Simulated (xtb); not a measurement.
# WNH2ClO2 (SMILES [NH2][W](=[O])(=[O])[Cl]): levels of theory compared

Aim: a comparison of 3 runs (GFN-FF, GFN2-xTB, GFN0-xTB) of WNH2ClO2. 

Program for the calculation: xtb 6.7.1.

5 further runs of the same task are left out: 5 set aside as unsound or not needed.

## Step 1: The molecule

WNH2ClO2 has 7 atoms, charge 0, and is taken as a singlet. As SMILES, `[NH2][W](=[O])(=[O])[Cl]`. The shape comes from GFN2-xTB, which is rough for such elements, and wasn't checked as a minimum. This is one conformer, not always the lowest.

Bond lengths: N1–W2 1.975 Å, W2–O3 1.681 Å, W2–O4 1.681 Å, W2–Cl5 2.192 Å, N1–H6 1.027 Å, N1–H7 1.027 Å. Angles: N1–W2–O3 107.7°, N1–W2–O4 107.7°, N1–W2–Cl5 109.8°, O3–W2–O4 116.0°, O3–W2–Cl5 107.8°, O4–W2–Cl5 107.7°, W2–N1–H6 125.4°, W2–N1–H7 125.3°, H6–N1–H7 106.1°.

## Step 2: Energy and gradient at GFN-FF (run 1)

The input, mol.coord:

```
$coord
     -1.280308346695      1.181815821080      1.483718466750  n
      0.782195437505     -0.845822516121     -0.873771565504  w
      3.194638705464     -2.089356792431      0.778321498950  o
     -1.148934586511     -2.925409424488     -2.302858049991  o
      2.383606047297      1.608591569065     -3.801618736693  cl
     -3.217523288833      1.289851463625      1.476254048558  h
     -0.713655070965      1.780329879271      3.239935440671  h
$end
```

Run with:

```
$ xtb mol.coord --chrg 0 --grad --gfnff -P 1 | tee mol.out
```

The log of the run:

```text
* xtb version 6.7.1
[...]
         ::                     SUMMARY                     ::
         :::::::::::::::::::::::::::::::::::::::::::::::::::::
         :: total energy              -0.888969247087 Eh    ::
         :: gradient norm              0.080016196229 Eh/a0 ::
         ::.................................................::
         :: bond energy               -0.703453830463 Eh    ::
         :: angle energy               0.003458764629 Eh    ::
         :: torsion energy             0.003032480279 Eh    ::
         :: repulsion energy           0.045820403860 Eh    ::
         :: electrostat energy        -0.234359754396 Eh    ::
         :: dispersion energy         -0.003493308512 Eh    ::
         :: HB energy                 -0.000000000250 Eh    ::
         :: XB energy                  0.000000000000 Eh    ::
         :: bonded atm energy          0.000025997767 Eh    ::
         :: external energy            0.000000000000 Eh    ::
         :: add. restraining           0.000000000000 Eh    ::
         :: total charge               0.000000000000 e     ::
[...]
molecular dipole:
                 x           y           z       tot (Debye)
 q only:       -0.717       1.615       0.574       4.722
           -------------------------------------------------
          | TOTAL ENERGY               -0.888969247087 Eh   |
          | GRADIENT NORM               0.080016196229 Eh/α |
           -------------------------------------------------
########################################################################
[WARNING] Runtime exception occurred
-1- gfnff_setup: Could not read topology file.
########################################################################
[...]
```

Standard error:

```text
normal termination of xtb
```

Run time: 0.022 s. Hardware: 1 thread of Intel Xeon 6975P-C (Granite Rapids), shared host.

## Step 3: Energy and forces at GFN2-xTB (run 2)

The input, .CHRG:

```
0
```

The input, .UHF:

```
0
```

mol.coord is that of step 2.

Run with:

```
$ xtb --gfn 2 --json --grad -- mol.coord > run.log 2> xtb.err
```

The log of the run:

```text
* xtb version 6.7.1
[...]
          :  # basis functions                  34          :
[...]
          :  # electrons                        32          :
[...]
          :  Hamiltonian                  GFN2-xTB          :
[...]
          :  net charge                          0          :
          :  unpaired electrons                  0          :
[...]
   *** convergence criteria satisfied after 27 iterations ***
[...]
         ::                     SUMMARY                     ::
         :::::::::::::::::::::::::::::::::::::::::::::::::::::
         :: total energy             -19.154695707411 Eh    ::
         :: gradient norm              0.000707466443 Eh/a0 ::
         :: HOMO-LUMO gap              3.889724961368 eV    ::
         ::.................................................::
         :: SCC energy               -19.244326409231 Eh    ::
         :: -> isotropic ES            0.013422601562 Eh    ::
         :: -> anisotropic ES          0.001563030172 Eh    ::
         :: -> anisotropic XC         -0.002870101569 Eh    ::
         :: -> dispersion             -0.005281846857 Eh    ::
         :: repulsion energy           0.089630701820 Eh    ::
         :: add. restraining           0.000000000000 Eh    ::
         :: total charge              -0.000000000000 e     ::
         :::::::::::::::::::::::::::::::::::::::::::::::::::::
[...]
        16        2.0000           -0.4257084             -11.5841 (HOMO)
        17                         -0.2827636              -7.6944 (LUMO)
[...]
     #   Z          covCN         q      C6AA      α(0)
     1   7 n        2.597    -0.394    30.207     8.163
     2  74 w        3.405     1.039   395.071    43.838
     3   8 o        0.830    -0.495    23.699     6.526
     4   8 o        0.830    -0.495    23.694     6.526
     5  17 cl       0.865    -0.094   102.026    15.452
     6   1 h        0.860     0.220     1.011     1.575
     7   1 h        0.860     0.220     1.011     1.575
[...]
molecular dipole:
                 x           y           z       tot (Debye)
 q only:       -0.784       1.664       0.655
   full:       -0.845       1.841       0.694       5.442
molecular quadrupole (traceless):
[...]
          | TOTAL ENERGY              -19.154695707411 Eh   |
          | GRADIENT NORM               0.000707466443 Eh/α |
          | HOMO-LUMO GAP               3.889724961368 eV   |
           -------------------------------------------------
[...]
```

Standard error:

```text
normal termination of xtb
```

Wall time 0.034 s (1 thread of Intel Xeon 6975P-C (Granite Rapids), shared host).

## Step 4: Energy and gradient at GFN0-xTB (run 3)

mol.coord is that of step 3.

Run with:

```
$ xtb mol.coord --gfn0 -u 0 --grad > run.log 2> xtb.err
```

The log of the run:

```text
* xtb version 6.7.1
[...]
[WARNING] Please study the warnings concerning your input carefully
-1- prog_main_parseArguments: The use of '--gfn0' is discouraged, please use '--gfn 0' next time
########################################################################
[...]
          :  # basis functions                  36          :
[...]
          :  # electrons                        32          :
[...]
 Zeroth order Hamiltonian       ...        0 min,  0.000 sec ( 12.929%)
[...]
         ::                     SUMMARY                     ::
         :::::::::::::::::::::::::::::::::::::::::::::::::::::
         :: total energy             -17.626518042751 Eh    ::
         :: gradient norm              0.036297324168 Eh/a0 ::
         :: HOMO-LUMO gap              5.642126255111 eV    ::
         ::.................................................::
         :: H0 energy                -17.095641007015 Eh    ::
         :: repulsion energy           0.097990393148 Eh    ::
         :: electrostat energy        -0.626836030070 Eh    ::
         :: -> Gsolv                   0.000000000000 Eh    ::
         ::    -> Gsasa                0.000000000000 Eh    ::
         ::    -> Gshift               0.000000000000 Eh    ::
         :: dispersion energy         -0.002031398814 Eh    ::
         :: short-range corr.         -0.000000000000 Eh    ::
         :: add. restraining           0.000000000000 Eh    ::
         :: total charge              -0.000000000000 e     ::
         :::::::::::::::::::::::::::::::::::::::::::::::::::::
[...]
        16        2.0000           -0.4309840             -11.7277 (HOMO)
        17                         -0.2236397              -6.0855 (LUMO)
[...]
     #   Z          covCN         q      C6AA      α(0)
     1   7 n        2.597    -1.393    76.194    13.068
     2  74 w        3.405     1.898   284.917    38.767
     3   8 o        0.830    -0.660    27.559     7.044
     4   8 o        0.830    -0.660    27.554     7.043
     5  17 cl       0.865    -0.232   104.419    15.620
     6   1 h        0.860     0.523     0.308     0.870
     7   1 h        0.860     0.523     0.308     0.870
[...]
          | TOTAL ENERGY              -17.626518042751 Eh   |
          | GRADIENT NORM               0.036297324168 Eh/α |
          | HOMO-LUMO GAP               5.642126255111 eV   |
           -------------------------------------------------
[...]
```

Standard error:

```text
normal termination of xtb
```

It took 0.03 s on 1 thread of Intel Xeon 6975P-C (Granite Rapids), shared host.

## Step 5: Overview of the runs

| run | level | energy (Eh) | dipole moment (D) | dispersion energy (kJ/mol) | largest force (eV/Å) | wall time |
| --- | --- | --- | --- | --- | --- | --- |
| 1 | GFN-FF | -0.888969 | 4.72 | -9.17 | 2.885 | 0.022 s |
| 2 | GFN2-xTB | -19.154696 | 5.44 | -13.87 | 0.025 | 0.034 s |
| 3 | GFN0-xTB | -17.626518 | 5.91 | -5.33 | 1.194 | 0.03 s |

## Step 6: Summary of results

| quantity | value |
| --- | --- |
| run 3: total energy | -17.62652 Eh |
| run 3: dipole moment | 5.91 D |
| run 3: HOMO energy | -11.73 eV |
| run 3: LUMO energy | -6.09 eV |
| run 3: HOMO–LUMO gap | 5.64 eV |
| run 3: dispersion energy | -5.33 kJ/mol |
| run 3: largest force on an atom | 1.194 eV/Å |
| run 3: mean polarisability (D4 model) | 83.3 bohr³ |

**Reading.** The dipole moment (its size) runs from 4.72 D (GFN-FF) to 5.91 D (GFN0-xTB). Force-field and semi-empirical energies have zeros of their own, so their totals don't compare. All runs together took 0.086 s, the longest 0.034 s.
